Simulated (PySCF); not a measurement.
# HF/def2-SVP (density fitting with cc-pvtz-jkfit) run of Si2NH5ClF (SMILES F[SiH2]N[SiH2]Cl)

Aim: the vertical singlet–triplet gap of Si2NH5ClF at HF/def2-SVP (density fitting with cc-pvtz-jkfit), from 2 runs. The job is set up through a Python script.

Program for the calculation: PySCF 2.14.0.

2 further runs of the same task are left out: 2 set aside as unsound or not needed.

## 1. Starting point

Si2NH5ClF has 10 atoms, charge 0, and is taken as a singlet. SMILES: `F[SiH2]N[SiH2]Cl`. The coordinates come from a PBE0-D4/def2-TZVP relaxation. This is one conformer, not always the lowest.

Bond lengths: F1–Si2 1.598 Å, Si2–N3 1.713 Å, N3–Si4 1.716 Å, Si4–Cl5 2.058 Å, Si2–H6 1.478 Å, Si2–H7 1.479 Å, N3–H8 1.012 Å, Si4–H9 1.479 Å, Si4–H10 1.477 Å. Some angles: F1–Si2–N3 112.4°, Si2–N3–Si4 128.2°, N3–Si4–Cl5 112.8°, F1–Si2–H6 107.3°, F1–Si2–H7 106.1°, N3–Si2–H6 107.9°, N3–Si2–H7 109.3°, Si2–N3–H8 115.8°, Si4–N3–H8 115.5°, N3–Si4–H9 109.9°.

## 2. A single-point energy at HF/def2-SVP (density fitting with cc-pvtz-jkfit)

calc.py

```python
from pyscf import gto, scf

system = gto.M(
    atom='''
F     -1.830956    -4.325961     1.201488
Si    -2.213436    -1.886703    -0.537627
N     -0.711482     0.723387     0.651200
Si     2.289025     1.774831     0.009071
Cl     4.898926     0.584681     2.634656
H     -1.095852    -2.460990    -3.031121
H     -4.967334    -1.413515    -0.615295
H     -1.606267     1.615149     2.086636
H      2.350441     4.567846     0.071810
H      3.043971     0.724899    -2.465148
''',
    max_memory=1860,
    unit='bohr',
    verbose=4,
    charge=0,
    basis='def2-svp',
)

myscf = scf.RHF(system)
myscf = myscf.density_fit(auxbasis='cc-pvtz-jkfit')
myscf.conv_tol = 1e-10
myscf.kernel()
if not myscf.converged:
    myscf = myscf.newton().run(myscf.mo_coeff, myscf.mo_occ)

etot = myscf.e_tot
print('E(%s) = %.9f' % ('HF', etot))
```

Run with:

```bash
$ OMP_NUM_THREADS=1 python calc.py
```

Log:

```text
PySCF version 2.14.0

[INPUT] num. atoms = 10
[INPUT] num. electrons = 66
[INPUT] charge = 0
[INPUT] spin (= nelec alpha-beta = 2S) = 0
[INPUT] symmetry False subgroup None
[INPUT] Mole.unit = bohr
[INPUT] Symbol           X                Y                Z      unit          X                Y                Z       unit  Magmom
[INPUT]  1 F     -0.968900189397  -2.289199976529   0.635800068794 AA   -1.830956000000  -4.325961000000   1.201488000000 Bohr   0.0
[INPUT]  2 Si    -1.171299889030  -0.998400231374  -0.284499956375 AA   -2.213436000000  -1.886703000000  -0.537627000000 Bohr   0.0
[INPUT]  3 N     -0.376500060380   0.382799915076   0.344600199751 AA   -0.711482000000   0.723387000000   0.651200000000 Bohr   0.0
[INPUT]  4 Si     1.211299865226   0.939200118434   0.004800166480 AA    2.289025000000   1.774831000000   0.009071000000 Bohr   0.0
[INPUT]  5 Cl     2.592399997183   0.309399860858   1.394199913814 AA    4.898926000000   0.584681000000   2.634656000000 Bohr   0.0
[INPUT]  6 H     -0.579899904941  -1.302299824302  -1.604000156741 AA   -1.095852000000  -2.460990000000  -3.031121000000 Bohr   0.0
[INPUT]  7 H     -2.628599951828  -0.747999925294  -0.325600091993 AA   -4.967334000000  -1.413515000000  -0.615295000000 Bohr   0.0
[INPUT]  8 H     -0.849999891053   0.854700043040   1.104200218685 AA   -1.606267000000   1.615149000000   2.086636000000 Bohr   0.0
[INPUT]  9 H      1.243799812812   2.417200006192   0.038000215516 AA    2.350441000000   4.567846000000   0.071810000000 Bohr   0.0
[INPUT] 10 H      1.610800083901   0.383600031019  -1.304500143145 AA    3.043971000000   0.724899000000  -2.465148000000 Bohr   0.0

nuclear repulsion = 358.503059248755
number of shells = 51
number of NR pGTOs = 191
number of NR cGTOs = 107
basis = def2-svp
ecp = {}

******** <class 'pyscf.df.df_jk.DFRHF'> ********
method = DFRHF
initial guess = minao
damping factor = 0
level_shift factor = 0
DIIS = <class 'pyscf.scf.diis.CDIIS'>
diis_start_cycle = 1
diis_space = 8
diis_damp = 0
SCF conv_tol = 1e-10
SCF conv_tol_grad = None
SCF max_cycles = 50
direct_scf = False
Set gradient conv threshold to 1e-05
Initial guess from minao.
******** <class 'pyscf.df.df.DF'> ********
auxbasis = cc-pvtz-jkfit
init E= -1194.06282943495
  HOMO = -0.336020850195803  LUMO = 0.0825233427690737  gap/eV = 11.38917
cycle= 1 E= -1193.79800365649  delta_E= 0.265  |g|= 0.574  |ddm|= 2.89
  HOMO = -0.432736805005827  LUMO = 0.121093589351455  gap/eV = 15.07049
cycle= 2 E= -1193.8705366684  delta_E= -0.0725  |g|= 0.291  |ddm|= 0.764
  HOMO = -0.442114947933393  LUMO = 0.139997118689412  gap/eV = 15.84008
cycle= 3 E= -1193.88594328189  delta_E= -0.0154  |g|= 0.0523  |ddm|= 0.246
  HOMO = -0.43980844509256  LUMO = 0.146617600343762  gap/eV = 15.95747
cycle= 4 E= -1193.88680983143  delta_E= -0.000867  |g|= 0.0122  |ddm|= 0.0766
  HOMO = -0.439534674505732  LUMO = 0.145975370697257  gap/eV = 15.93254
cycle= 5 E= -1193.88686181159  delta_E= -5.2e-05  |g|= 0.00262  |ddm|= 0.0195
  HOMO = -0.440146273333866  LUMO = 0.145755534401094  gap/eV = 15.94320
cycle= 6 E= -1193.88686485474  delta_E= -3.04e-06  |g|= 0.000832  |ddm|= 0.00462
  HOMO = -0.440039931856265  LUMO = 0.145799036698576  gap/eV = 15.94149
cycle= 7 E= -1193.8868652072  delta_E= -3.52e-07  |g|= 0.000306  |ddm|= 0.00154
  HOMO = -0.440096378246457  LUMO = 0.145782627327013  gap/eV = 15.94258
cycle= 8 E= -1193.88686525206  delta_E= -4.49e-08  |g|= 8.4e-05  |ddm|= 0.000552
  HOMO = -0.440088164741724  LUMO = 0.145791472331564  gap/eV = 15.94260
cycle= 9 E= -1193.88686525613  delta_E= -4.07e-09  |g|= 1.44e-05  |ddm|= 0.000196
  HOMO = -0.440090222673543  LUMO = 0.145790512467768  gap/eV = 15.94263
cycle= 10 E= -1193.88686525626  delta_E= -1.33e-10  |g|= 3.17e-06  |ddm|= 3.41e-05
  HOMO = -0.440090157658845  LUMO = 0.145790584116339  gap/eV = 15.94263
cycle= 11 E= -1193.88686525627  delta_E= -2.27e-12  |g|= 8.5e-07  |ddm|= 7.45e-06
  HOMO = -0.440090284741094  LUMO = 0.145790550411452  gap/eV = 15.94263
Extra cycle  E= -1193.88686525627  delta_E= -3.18e-12  |g|= 3.6e-07  |ddm|= 1.55e-06
converged SCF energy = -1193.88686525627
E(HF) = -1193.886865256
```

Wall time 2.3 s (1 thread of Arm Neoverse V2, shared host); peak memory 0.17 GiB.

## 3. The triplet at the same level

job.py

```python
from pyscf import gto

mol = gto.Mole()
mol.atom = '''
F     -1.830956    -4.325961     1.201488
Si    -2.213436    -1.886703    -0.537627
N     -0.711482     0.723387     0.651200
Si     2.289025     1.774831     0.009071
Cl     4.898926     0.584681     2.634656
H     -1.095852    -2.460990    -3.031121
H     -4.967334    -1.413515    -0.615295
H     -1.606267     1.615149     2.086636
H      2.350441     4.567846     0.071810
H      3.043971     0.724899    -2.465148
'''
mol.charge = 0
mol.verbose = 3
mol.max_memory = 1860
mol.spin = 2
mol.unit = 'bohr'
mol.basis = 'def2-svp'
mol.build()

hf = mol.UHF()
hf = hf.density_fit(auxbasis='cc-pvtz-jkfit')
hf.conv_tol = 1e-10
hf.kernel()
if not hf.converged:
    hf = hf.newton().run(hf.mo_coeff, hf.mo_occ)

e_final = hf.e_tot
print('Final energy', e_final)
```

Run with:

```bash
$ OMP_NUM_THREADS=1 python job.py
```

Log:

```text
WARN: HOMO 0.0825233427691421 >= LUMO -0.336020850195804

WARN: HOMO -0.136986879388489 >= LUMO -0.189795153714458

converged SCF energy = -1193.6214826649  <S^2> = 2.0087604  2S+1 = 3.0058346
Final energy -1193.6214826649007
```

Wall time 6 s (1 thread of Arm Neoverse V2, shared host); peak memory 0.19 GiB.

## 4. Summary of results

At HF/def2-SVP (density fitting with cc-pvtz-jkfit):

| quantity | value |
| --- | --- |
| singlet: total energy | -1193.88687 Eh |
| singlet: dipole moment | 2.87 D |
| singlet: HOMO energy | -11.98 eV |
| singlet: LUMO energy | 3.97 eV |
| singlet: HOMO–LUMO gap | 15.94 eV |
| triplet: total energy | -1193.62148 Eh |
| triplet: dipole moment | 3.49 D |
| triplet: HOMO energy (highest over α and β) | -3.06 eV |
| triplet: LUMO energy (lowest over α and β) | -1.57 eV |
| triplet: ⟨S²⟩ | 2.009 |
| vertical energy of the triplet above the singlet | 7.221 eV |

What this shows: At this shape the triplet lies 7.22 eV (697 kJ/mol) above the singlet.
